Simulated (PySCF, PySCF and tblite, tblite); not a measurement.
# C2H8O2SeSi2: conformers and averaged spectra, part 4 of 4

PySCF and tblite. Atoms count from 0.

## Step 8: Shieldings, conformer 3: KT3/pcSseg-1 in cyclohexane

The job: settings as JSON, then the geometry in Å.

```
{"job": {"xc": "KT3", "basis": "pcSseg-1", "solvent": "cyclohexane", "kind": "nmr", "pop": false}, "charge": 0, "multiplicity": 1}
C      2.271441     1.366169     0.225226
C      1.008191     0.566534     0.087530
O      0.123401     0.831668    -0.692197
O      0.947378    -0.460648     0.904533
Si    -0.357534    -1.506934     1.068380
Si    -1.903166    -1.039741    -0.596480
Se    -3.080659     0.908291    -0.307239
H      3.130085     0.707100     0.119044
H      2.301039     2.150566    -0.525012
H      2.305848     1.803960     1.221153
H      0.343325    -2.782699     0.938872
H     -0.709549    -1.253320     2.465952
H     -2.995644    -2.020235    -0.520508
H     -1.401483    -1.038622    -1.969283
H     -1.987085     1.775900    -0.596534
```

Output:

```text
coarse grid: 60656 points
cycle   1  E = -3228.2084295531  dE = -1.084e-01  |g| = 1.172e+00  |ddm| = 3.626e+00
cycle   2  E = -3227.1547358377  dE =  1.054e+00  |g| = 2.401e+00  |ddm| = 3.604e+00
cycle   3  E = -3228.3601170048  dE = -1.205e+00  |g| = 6.035e-01  |ddm| = 3.313e+00
cycle   4  E = -3228.4221422323  dE = -6.203e-02  |g| = 2.946e-01  |ddm| = 6.406e-01
cycle   5  E = -3228.4366727711  dE = -1.453e-02  |g| = 7.886e-02  |ddm| = 2.484e-01
cycle   6  E = -3228.4380615652  dE = -1.389e-03  |g| = 2.021e-02  |ddm| = 8.960e-02
cycle   7  E = -3228.4381510417  dE = -8.948e-05  |g| = 2.986e-03  |ddm| = 1.788e-02
cycle   8  E = -3228.4381524394  dE = -1.398e-06  |g| = 9.673e-04  |ddm| = 3.948e-03
final grid: 124736 points
cycle   9  E = -3228.4381530747  dE =  3.047e-07  |g| = 1.474e-03  |ddm| = 3.820e-03
cycle  10  E = -3228.4381517918  dE =  1.283e-06  |g| = 2.662e-03  |ddm| = 5.488e-03
cycle  11  E = -3228.4381536959  dE = -1.904e-06  |g| = 6.515e-04  |ddm| = 3.282e-03
cycle  12  E = -3228.4381537844  dE = -8.842e-08  |g| = 6.236e-05  |ddm| = 5.494e-04
cycle  13  E = -3228.4381537853  dE = -9.904e-10  |g| = 6.213e-06  |ddm| = 7.567e-05
converged SCF energy = -3228.4381537853

GIAO shielding tensors (ppm)
atom      isotropic    diamagn.    paramagn.     s11        s22        s33       span
  0 C      161.954     249.365     -87.411    140.857    153.390    191.614     50.757
  1 C       18.710     254.192    -235.482    -65.885     46.470     75.544    141.429
  2 O      -83.530     407.946    -491.476   -330.637   -151.123    231.170    561.807
  3 O      146.248     403.469    -257.220     18.306    183.717    236.722    218.416
  4 Si     393.615     883.457    -489.842    358.438    375.091    447.316     88.878
  5 Si     429.287     881.170    -451.883    374.374    442.493    470.996     96.622
  6 Se    2248.692    3006.805    -758.113   1926.959   2166.577   2652.540    725.582
  7 H       29.462      28.321       1.140     25.624     28.332     34.429      8.806
  8 H       29.820      28.798       1.022     25.457     28.886     35.117      9.660
  9 H       29.396      28.389       1.007     26.074     28.076     34.037      7.963
 10 H       26.780      29.984      -3.204     22.911     25.362     32.066      9.155
 11 H       26.895      29.979      -3.084     23.606     25.198     31.882      8.277
 12 H       27.314      28.284      -0.970     22.775     25.720     33.446     10.671
 13 H       26.544      30.066      -3.521     22.555     24.469     32.609     10.053
 14 H       31.280      33.300      -2.020     19.654     26.866     47.320     27.666
```

Run time: 22 s. Hardware: 1 thread of Arm Neoverse V1, shared host; peak memory 0.9 GiB.

Key values: HOMO -5.59 eV, LUMO -1.34 eV; dipole 3.36 D.

## Step 9: Single-point energy, conformer 3: B3LYP/def2-SVP in cyclohexane

Changed since step 8:

```diff
@@ -1,2 +1,2 @@
-{"job": {"xc": "KT3", "basis": "pcSseg-1", "solvent": "cyclohexane", "kind": "nmr", "pop": false}, "charge": 0, "multiplicity": 1}
+{"job": {"xc": "B3LYP", "basis": "def2-SVP", "solvent": "cyclohexane", "kind": "sp"}, "charge": 0, "multiplicity": 1}
 C      2.271441     1.366169     0.225226
```

Output:

```text
coarse grid: 60656 points
cycle   1  E = -3211.3244066866  dE = -2.019e-02  |g| = 9.801e-01  |ddm| = 3.943e+00
cycle   2  E = -3210.9392466723  dE =  3.852e-01  |g| = 1.709e+00  |ddm| = 2.426e+00
cycle   3  E = -3211.4940009525  dE = -5.548e-01  |g| = 2.841e-01  |ddm| = 1.762e+00
cycle   4  E = -3211.5087638268  dE = -1.476e-02  |g| = 9.885e-02  |ddm| = 3.045e-01
cycle   5  E = -3211.5104011644  dE = -1.637e-03  |g| = 2.549e-02  |ddm| = 8.485e-02
cycle   6  E = -3211.5105540374  dE = -1.529e-04  |g| = 5.752e-03  |ddm| = 2.826e-02
cycle   7  E = -3211.5105604371  dE = -6.400e-06  |g| = 9.754e-04  |ddm| = 5.212e-03
final grid: 124736 points
cycle   8  E = -3211.5105140273  dE =  1.394e-07  |g| = 1.371e-03  |ddm| = 2.554e-03
cycle   9  E = -3211.5105130501  dE =  9.772e-07  |g| = 2.637e-03  |ddm| = 3.388e-03
cycle  10  E = -3211.5105143714  dE = -1.321e-06  |g| = 3.314e-04  |ddm| = 2.291e-03
cycle  11  E = -3211.5105143929  dE = -2.144e-08  |g| = 4.081e-05  |ddm| = 3.292e-04
cycle  12  E = -3211.5105143932  dE = -3.583e-10  |g| = 6.507e-06  |ddm| = 3.918e-05
converged SCF energy = -3211.5105143932
```

Run time: 11 s. Hardware: 1 thread of Arm Neoverse V1, shared host; peak memory 0.74 GiB.

Key values: HOMO -6.29 eV, LUMO -0.46 eV; dipole 3.46 D.

## Step 10: Shieldings, conformer 4: KT3/pcSseg-1 in cyclohexane

The job: settings as JSON, then the geometry in Å.

```
{"job": {"xc": "KT3", "basis": "pcSseg-1", "solvent": "cyclohexane", "kind": "nmr", "pop": false}, "charge": 0, "multiplicity": 1}
C     -2.661807     0.260799     0.466167
C     -1.243841    -0.132552     0.172635
O     -0.488114    -0.587935     0.999322
O     -0.885046     0.073523    -1.074641
Si     0.677680    -0.144318    -1.657545
Si     2.000904    -0.669297     0.172099
Se     1.842026     0.915293     1.829270
H     -2.700933     1.345075     0.563604
H     -3.308256    -0.031457    -0.357040
H     -2.988322    -0.190766     1.398167
H      0.472347    -1.225095    -2.620888
H      0.829223     1.134951    -2.348353
H      3.420133    -0.599691    -0.221323
H      1.793408    -1.972642     0.796244
H      3.236186     1.264957     1.860368
```

Output:

```text
coarse grid: 60656 points
cycle   1  E = -3228.2076117660  dE = -9.700e-02  |g| = 1.169e+00  |ddm| = 3.632e+00
cycle   2  E = -3227.1492280518  dE =  1.058e+00  |g| = 2.403e+00  |ddm| = 3.606e+00
cycle   3  E = -3228.3589680248  dE = -1.210e+00  |g| = 6.056e-01  |ddm| = 3.304e+00
cycle   4  E = -3228.4207435520  dE = -6.178e-02  |g| = 2.936e-01  |ddm| = 6.346e-01
cycle   5  E = -3228.4353363304  dE = -1.459e-02  |g| = 7.677e-02  |ddm| = 2.470e-01
cycle   6  E = -3228.4366081488  dE = -1.272e-03  |g| = 1.949e-02  |ddm| = 8.214e-02
cycle   7  E = -3228.4366943402  dE = -8.619e-05  |g| = 2.893e-03  |ddm| = 1.799e-02
cycle   8  E = -3228.4366963721  dE = -2.032e-06  |g| = 1.001e-03  |ddm| = 4.700e-03
final grid: 124736 points
cycle   9  E = -3228.4367205047  dE =  1.675e-07  |g| = 1.440e-03  |ddm| = 3.347e-03
cycle  10  E = -3228.4367192663  dE =  1.238e-06  |g| = 2.854e-03  |ddm| = 3.865e-03
cycle  11  E = -3228.4367208529  dE = -1.587e-06  |g| = 7.524e-04  |ddm| = 2.546e-03
cycle  12  E = -3228.4367209671  dE = -1.142e-07  |g| = 7.320e-05  |ddm| = 6.788e-04
cycle  13  E = -3228.4367209683  dE = -1.266e-09  |g| = 1.102e-05  |ddm| = 8.497e-05
cycle  14  E = -3228.4367209683  dE = -3.092e-11  |g| = 3.367e-06  |ddm| = 1.326e-05
converged SCF energy = -3228.4367209683

GIAO shielding tensors (ppm)
atom      isotropic    diamagn.    paramagn.     s11        s22        s33       span
  0 C      162.047     249.047     -87.000    141.407    153.279    191.455     50.047
  1 C       17.589     254.119    -236.530    -65.413     41.099     77.081    142.494
  2 O      -72.073     407.554    -479.626   -311.394   -147.287    242.463    553.857
  3 O      144.055     403.102    -259.047     10.436    185.430    236.299    225.863
  4 Si     396.366     883.187    -486.821    364.897    373.536    450.664     85.767
  5 Si     434.127     880.834    -446.707    377.404    452.682    472.293     94.890
  6 Se    2276.275    3006.332    -730.057   1945.097   2126.862   2756.868    811.771
  7 H       29.292      28.708       0.585     26.331     27.864     33.681      7.350
  8 H       29.560      27.998       1.562     25.294     28.626     34.760      9.466
  9 H       29.749      28.237       1.512     25.459     28.668     35.120      9.660
 10 H       26.843      29.671      -2.827     22.909     25.146     32.475      9.565
 11 H       26.952      30.009      -3.057     23.687     25.258     31.912      8.225
 12 H       27.060      28.767      -1.707     22.434     25.532     33.215     10.782
 13 H       26.557      29.650      -3.093     22.479     24.524     32.668     10.189
 14 H       31.849      30.849       1.001     21.235     25.695     48.619     27.384
```

It took 23 s on 1 thread of Arm Neoverse V1, shared host; peak memory 1 GiB.

Key values: HOMO -5.58 eV, LUMO -1.43 eV; dipole 2.53 D.

## Step 11: Single-point energy, conformer 4: B3LYP/def2-SVP in cyclohexane

Changed since step 10:

```diff
@@ -1,2 +1,2 @@
-{"job": {"xc": "KT3", "basis": "pcSseg-1", "solvent": "cyclohexane", "kind": "nmr", "pop": false}, "charge": 0, "multiplicity": 1}
+{"job": {"xc": "B3LYP", "basis": "def2-SVP", "solvent": "cyclohexane", "kind": "sp"}, "charge": 0, "multiplicity": 1}
 C     -2.661807     0.260799     0.466167
```

Output:

```text
coarse grid: 60656 points
cycle   1  E = -3211.3215592786  dE = -5.315e-03  |g| = 9.798e-01  |ddm| = 3.953e+00
cycle   2  E = -3210.9209445812  dE =  4.006e-01  |g| = 1.726e+00  |ddm| = 2.430e+00
cycle   3  E = -3211.4916285264  dE = -5.707e-01  |g| = 2.900e-01  |ddm| = 1.761e+00
cycle   4  E = -3211.5066274793  dE = -1.500e-02  |g| = 9.990e-02  |ddm| = 3.033e-01
cycle   5  E = -3211.5083261623  dE = -1.699e-03  |g| = 2.521e-02  |ddm| = 8.655e-02
cycle   6  E = -3211.5084677713  dE = -1.416e-04  |g| = 5.695e-03  |ddm| = 2.705e-02
cycle   7  E = -3211.5084747613  dE = -6.990e-06  |g| = 9.074e-04  |ddm| = 5.341e-03
final grid: 124736 points
cycle   8  E = -3211.5084552866  dE =  2.540e-07  |g| = 1.540e-03  |ddm| = 3.036e-03
cycle   9  E = -3211.5084537353  dE =  1.551e-06  |g| = 3.224e-03  |ddm| = 3.910e-03
cycle  10  E = -3211.5084557341  dE = -1.999e-06  |g| = 2.578e-04  |ddm| = 2.679e-03
cycle  11  E = -3211.5084557452  dE = -1.112e-08  |g| = 3.757e-05  |ddm| = 2.522e-04
cycle  12  E = -3211.5084557455  dE = -3.101e-10  |g| = 6.559e-06  |ddm| = 3.680e-05
converged SCF energy = -3211.5084557455
```

Wall time 11 s (1 thread of Arm Neoverse V1, shared host); peak memory 0.74 GiB.

In short: HOMO -6.29 eV, LUMO -0.55 eV; dipole 2.57 D.

## Step 12: Shieldings, conformer 5: KT3/pcSseg-1 in cyclohexane

The job: settings as JSON, then the geometry in Å.

```
{"job": {"xc": "KT3", "basis": "pcSseg-1", "solvent": "cyclohexane", "kind": "nmr", "pop": false}, "charge": 0, "multiplicity": 1}
C      2.938862     0.760880     0.633026
C      1.980953    -0.172824    -0.046340
O      2.286582    -1.080879    -0.769066
O      0.707829     0.095089     0.226874
Si    -0.478877    -0.857168    -0.455374
Si    -2.248159     0.256637     0.504539
Se    -4.113864    -0.812832    -0.310273
H      2.800560     0.694449     1.710225
H      3.959875     0.501663     0.370573
H      2.721030     1.782326     0.328461
H     -0.368710    -0.780728    -1.912134
H     -0.274730    -2.242778    -0.032379
H     -2.451602     1.671368     0.164831
H     -2.396286     0.200126     1.965217
H     -5.067877    -0.007339     0.387082
```

Output:

```text
coarse grid: 60656 points
cycle   1  E = -3228.2033419157  dE = -1.140e-01  |g| = 1.175e+00  |ddm| = 3.628e+00
cycle   2  E = -3226.8828187493  dE =  1.321e+00  |g| = 2.552e+00  |ddm| = 4.114e+00
cycle   3  E = -3228.3447115682  dE = -1.462e+00  |g| = 6.447e-01  |ddm| = 3.878e+00
cycle   4  E = -3228.4169346407  dE = -7.222e-02  |g| = 3.131e-01  |ddm| = 6.564e-01
cycle   5  E = -3228.4326332872  dE = -1.570e-02  |g| = 1.013e-01  |ddm| = 2.845e-01
cycle   6  E = -3228.4348471971  dE = -2.214e-03  |g| = 2.445e-02  |ddm| = 1.111e-01
cycle   7  E = -3228.4349686780  dE = -1.215e-04  |g| = 3.177e-03  |ddm| = 1.905e-02
cycle   8  E = -3228.4349708727  dE = -2.195e-06  |g| = 1.148e-03  |ddm| = 5.542e-03
final grid: 124736 points
cycle   9  E = -3228.4349739968  dE =  3.029e-07  |g| = 1.740e-03  |ddm| = 4.331e-03
cycle  10  E = -3228.4349730321  dE =  9.647e-07  |g| = 2.808e-03  |ddm| = 5.641e-03
cycle  11  E = -3228.4349746950  dE = -1.663e-06  |g| = 3.539e-04  |ddm| = 3.171e-03
cycle  12  E = -3228.4349747209  dE = -2.593e-08  |g| = 8.975e-05  |ddm| = 3.322e-04
cycle  13  E = -3228.4349747224  dE = -1.514e-09  |g| = 2.890e-05  |ddm| = 8.428e-05
cycle  14  E = -3228.4349747226  dE = -1.683e-10  |g| = 3.832e-06  |ddm| = 2.416e-05
converged SCF energy = -3228.4349747226

GIAO shielding tensors (ppm)
atom      isotropic    diamagn.    paramagn.     s11        s22        s33       span
  0 C      162.500     247.618     -85.117    141.522    153.583    192.396     50.873
  1 C       19.349     250.007    -230.658    -68.952     51.437     75.562    144.514
  2 O      -92.754     404.099    -496.854   -323.680   -205.413    250.831    574.511
  3 O      147.729     404.971    -257.242      1.129    206.581    235.476    234.347
  4 Si     397.205     883.797    -486.593    356.412    375.326    459.877    103.465
  5 Si     431.951     881.381    -449.430    388.128    437.406    470.318     82.190
  6 Se    2295.537    3003.939    -708.402   2040.379   2109.945   2736.287    695.908
  7 H       29.395      28.588       0.806     25.655     28.873     33.656      8.001
  8 H       29.831      25.827       4.004     25.660     28.167     35.667     10.008
  9 H       29.401      29.044       0.358     25.638     28.916     33.650      8.011
 10 H       26.617      30.898      -4.281     22.668     26.474     30.708      8.040
 11 H       26.607      30.639      -4.031     22.684     26.416     30.723      8.039
 12 H       26.769      30.348      -3.579     21.961     25.576     32.769     10.808
 13 H       26.769      30.101      -3.332     21.979     25.583     32.744     10.765
 14 H       32.129      29.160       2.968     21.503     26.443     48.439     26.936
```

Run time: 21 s. Hardware: 1 thread of Arm Neoverse V1, shared host; peak memory 0.88 GiB.

This run: HOMO -5.75 eV, LUMO -1.69 eV; dipole 2.91 D.

## Step 13: Single-point energy, conformer 5: B3LYP/def2-SVP in cyclohexane

Changed since step 12:

```diff
@@ -1,2 +1,2 @@
-{"job": {"xc": "KT3", "basis": "pcSseg-1", "solvent": "cyclohexane", "kind": "nmr", "pop": false}, "charge": 0, "multiplicity": 1}
+{"job": {"xc": "B3LYP", "basis": "def2-SVP", "solvent": "cyclohexane", "kind": "sp"}, "charge": 0, "multiplicity": 1}
 C      2.938862     0.760880     0.633026
```

Output:

```text
coarse grid: 60656 points
cycle   1  E = -3211.3146271102  dE = -2.456e-02  |g| = 9.932e-01  |ddm| = 3.948e+00
cycle   2  E = -3210.8973173078  dE =  4.173e-01  |g| = 1.755e+00  |ddm| = 2.437e+00
cycle   3  E = -3211.4896857260  dE = -5.924e-01  |g| = 2.917e-01  |ddm| = 1.785e+00
cycle   4  E = -3211.5049156360  dE = -1.523e-02  |g| = 1.027e-01  |ddm| = 3.000e-01
cycle   5  E = -3211.5066737602  dE = -1.758e-03  |g| = 2.586e-02  |ddm| = 8.713e-02
cycle   6  E = -3211.5068336866  dE = -1.599e-04  |g| = 6.476e-03  |ddm| = 3.046e-02
cycle   7  E = -3211.5068415213  dE = -7.835e-06  |g| = 1.099e-03  |ddm| = 5.367e-03
final grid: 124736 points
cycle   8  E = -3211.5068058280  dE =  5.007e-07  |g| = 1.994e-03  |ddm| = 2.925e-03
cycle   9  E = -3211.5068031094  dE =  2.719e-06  |g| = 4.281e-03  |ddm| = 4.816e-03
cycle  10  E = -3211.5068065853  dE = -3.476e-06  |g| = 2.088e-04  |ddm| = 3.312e-03
cycle  11  E = -3211.5068065932  dE = -7.952e-09  |g| = 4.410e-05  |ddm| = 2.026e-04
cycle  12  E = -3211.5068065936  dE = -3.961e-10  |g| = 6.544e-06  |ddm| = 4.013e-05
converged SCF energy = -3211.5068065936
```

Wall time 11 s (1 thread of Arm Neoverse V1, shared host); peak memory 0.71 GiB.

This run: HOMO -6.47 eV, LUMO -0.84 eV; dipole 2.97 D.

## Step 14: The ensemble: properties at KT3/pcSseg-1 in cyclohexane

The job: settings as JSON, then the geometry in Å.

```
{"job": {"study": "conf", "smiles": "CC(=O)O[SiH2][SiH2][SeH]", "search": {"seed": 8894, "n_embed": 200, "ff_keep": 26, "window": 3.0, "nmax": 10, "temps": [180, 230, 298.15, 330, 400], "t_ref": 298.15, "order": 0.002}, "level": {"nmr": {"xc": "KT3", "basis": "pcSseg-1", "solvent": "cyclohexane"}, "sp": {"xc": "B3LYP", "basis": "def2-SVP", "solvent": "cyclohexane"}}, "kind": "conf"}, "charge": 0, "multiplicity": 1}
C      2.271441     1.366169     0.225226
C      1.008191     0.566534     0.087530
O      0.123401     0.831668    -0.692197
O      0.947378    -0.460648     0.904533
Si    -0.357534    -1.506934     1.068380
Si    -1.903166    -1.039741    -0.596480
Se    -3.080659     0.908291    -0.307239
H      3.130085     0.707100     0.119044
H      2.301039     2.150566    -0.525012
H      2.305848     1.803960     1.221153
H      0.343325    -2.782699     0.938872
H     -0.709549    -1.253320     2.465952
H     -2.995644    -2.020235    -0.520508
H     -1.401483    -1.038622    -1.969283
H     -1.987085     1.775900    -0.596534
```

Output:

```text
conformer  sym    E(xTB)   E(DFT)   G(298.15 K)  weight  dipole/D
    1     Cs      0.000    2.587    2.785   0.0059    4.321
    2     C1      0.684    1.038    0.677   0.2074    4.587
    3     C1      2.371    0.000    0.000   0.6506    3.465
    4     C1      2.733    0.962    0.933   0.1346    2.573
    5     Cs      3.444    4.016    3.620   0.0014    2.971

mean shielding (ppm) by class
class atoms           180 K      230 K   298.15 K      330 K      400 K
  0 C  0            161.971    161.979    161.988    161.992    161.999
  1 C  1             18.379     18.212     18.032     17.966      17.85
  2 O  2            -80.971    -79.685    -78.323    -77.828    -76.985
  3 O  3            144.756    144.005    143.209    142.922    142.436
  4 Si 4            395.124     395.88    396.677    396.964    397.451
  5 Si 5            431.658    432.864     434.17    434.656    435.511
  6 Se 6             2243.9    2241.39   2238.604   2237.558   2235.733
  7 H  7,8,9         29.558     29.557     29.556     29.556     29.555
  8 H  10,11         26.862     26.874     26.886     26.891     26.897
  9 H  12,13         26.869     26.839     26.805     26.792     26.768
 10 H  14            31.453      31.54     31.635      31.67     31.731
```

The search (ETKDG and KDG, UFF, GFN2-xTB) embedded 200 structures, kept 21 distinct ones after the force field and 6 after xTB; 5 were carried on (window 3.0 kcal/mol at the search's own energies). Energies: B3LYP/def2-SVP in cyclohexane with D3(BJ).

Conformer by conformer (298 K):

```csv
no.,group,mirror pair,ΔE xTB,ΔE DFT,ΔG,weight (%),μ (D),O2–C1–O3–Si4 (°),C1–O3–Si4–Si5 (°),O3–Si4–Si5–Se6 (°),Si4–Si5–Se6–H14 (°),"A, B, C (GHz)"
1,Cs,no,0.00,2.59,2.79,0.6,4.32,0,0,-180,-180,"3.76, 0.45, 0.41"
2,C1,yes,0.68,1.04,0.68,20.7,4.59,0,-1,179,64,"3.72, 0.45, 0.40"
3,C1,yes,2.37,0.00,0.00,65.1,3.46,-3,8,-73,72,"1.86, 0.67, 0.54"
4,C1,yes,2.73,0.96,0.93,13.5,2.57,-5,-5,-55,-121,"1.69, 0.80, 0.61"
5,Cs,no,3.44,4.02,3.62,0.1,2.97,0,180,178,180,"4.75, 0.37, 0.34"
```

Energies in kcal/mol. ΔG holds xTB vibrations and rotation, symmetry numbers and mirror pairs.

Weights (%) by temperature:

```csv
no.,180 K,230 K,298 K,330 K,400 K
3,82.9,74.3,65.1,61.7,55.6
2,10.2,15.4,20.7,22.7,25.8
4,6.9,10.2,13.5,14.6,16.4
1,0.0,0.2,0.6,0.8,1.5
5,0.0,0.0,0.1,0.2,0.6
```

How the weights hang on the way they are made:

```csv
scheme,3,2,4,1,5,mean μ (D)
DFT free energy,65,21,13,1,0,3.58
"DFT energy, symmetry counted",73,13,14,0,0,3.48
DFT energy alone,72,13,14,1,0,3.49
"xTB energy, symmetry counted",2,37,1,59,0,4.38
xTB free energy,1,44,1,54,0,4.41
lowest conformer only,100,0,0,0,0,3.46
equal weights,20,20,20,20,20,3.58
conformers found from three starts alone,76,24,0,0,0,3.74
```

Shifts against references run at the same level ($^{13}$C TMS 185.0, $^{29}$Si TMS 361.6, $^{1}$H TMS 31.75 ppm of shielding), by class of atoms, at 298 K:

```csv
atoms,environment,no. 3,no. 2,no. 4,average
C1,carbonyl carbon,166.3,168.8,167.4,167.0
C0,methyl carbon α to a carbonyl,23.1,23.0,23.0,23.0
"H12, H13","hydrogen on a silicon bonded to Se, Si",4.82,5.32,4.94,4.95
"H10, H11","hydrogen on a silicon bonded to O, Si",4.91,4.71,4.85,4.87
"H7, H8, H9",hydrogen on a methyl carbon α to a carbonyl,2.19,2.19,2.22,2.20
H14,hydrogen on a selenium bonded to Si,0.47,-0.83,-0.10,0.12
O2,carbonyl oxygen,-83.5 (σ),-66.3 (σ),-72.1 (σ),-78.3 (σ)
O3,"oxygen bonded to C, Si",146.2 (σ),133.2 (σ),144.1 (σ),143.2 (σ)
Si4,"silicon bonded to O, Si, 2 H",-32.0,-44.9,-34.8,-35.1
Si5,"silicon bonded to Se, Si, 2 H",-67.7,-87.6,-72.6,-72.6
Se6,"selenium bonded to Si, H",2249 (σ),2184 (σ),2276 (σ),2239 (σ)
```

Effective distances for nuclear Overhauser effects, ⟨r⁻⁶⟩^(−1/6) over all pairs of two classes (Å): H12···H14 3.35; H10···H12 3.93.

## Step 15: Outcome

This closing draws on all 4 parts.

```
                                               quantity                                                value
                                             conformers  5; the first in weight is no. 3 (C1), 65 % at 298 K
                                root-mean-square dipole                                               3.63 D
 averaged $^{13}$C shifts (KT3/pcSseg-1 in cyclohexane)                                      167.0, 23.0 ppm
  averaged $^{1}$H shifts (KT3/pcSseg-1 in cyclohexane)                           4.95, 4.87, 2.20, 0.12 ppm
averaged $^{29}$Si shifts (KT3/pcSseg-1 in cyclohexane)                                     -35.1, -72.6 ppm
```

**Reading.** At 298 K conformer 3 holds 65 % of the ensemble (83 % at 180 K, 56 % at 400 K). xTB puts no. 1 lowest, DFT no. 3. Among conformers over 5 %, H14 differs by 1.30 ppm, while the average moves by 0.28 ppm from 180 to 400 K. Protons on O, N, S or Se exchange and bind to solvent, so their values hold for the lone molecule only. Spin-orbit coupling is left out, which matters at and beside the heavy atoms.
